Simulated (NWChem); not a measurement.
tert-butanol (C4H10O); SMILES CC(C)(C)O

```xyz
15

C      0.4119     0.7456    -1.2577
C     -0.0183    -0.0090     0.0000
C      0.4119     0.7456     1.2577
C      0.5471    -1.4225     0.0000
O     -1.4289    -0.1711     0.0000
H      1.5068     0.8401    -1.3228
H      0.0511     0.2205    -2.1547
H     -0.0110     1.7643    -1.2649
H      0.0511     0.2205     2.1547
H      1.5068     0.8401     1.3228
H     -0.0110     1.7643     1.2649
H      1.6469    -1.4114     0.0000
H      0.1991    -1.9677    -0.8898
H      0.1991    -1.9677     0.8898
H     -1.8236     0.7079     0.0000
```
Atoms are numbered in this order, from 1.

Program: NWChem. Pople sets run with spherical d functions. All runs use the structure optimised with PBE0/def2-SVP. B3LYP is NWChem's, with the RPA form of VWN correlation.

Q: Taking B3LYP/def2-TZVP as the yardstick, which of these has the fewest basis functions while keeping “dipole (D)” within 0.05 D of it: B3LYP/STO-3G; B3LYP/6-31G*; B3LYP/def2-SVPD; B3LYP/6-311++G**; B3LYP/3-21G; B3LYP/def2-SVP; B3LYP/6-31+G*?

A: B3LYP/3-21G (a larger set in the list lies outside the tolerance).
| level | basis functions | dipole (D) |
|---|---|---|
| B3LYP/STO-3G | 35 | 1.27 |
| B3LYP/3-21G | 65 | 1.54 |
| B3LYP/6-31G* | 90 | 1.46 |
| B3LYP/6-31+G* | 110 | 1.71 |
| B3LYP/def2-SVP | 120 | 1.45 |
| B3LYP/6-311++G** | 180 | 1.68 |
| B3LYP/def2-SVPD | 183 | 1.62 |
| B3LYP/def2-TZVP | 215 | 1.52 |

The yardstick is one finite set, not the basis-set limit.
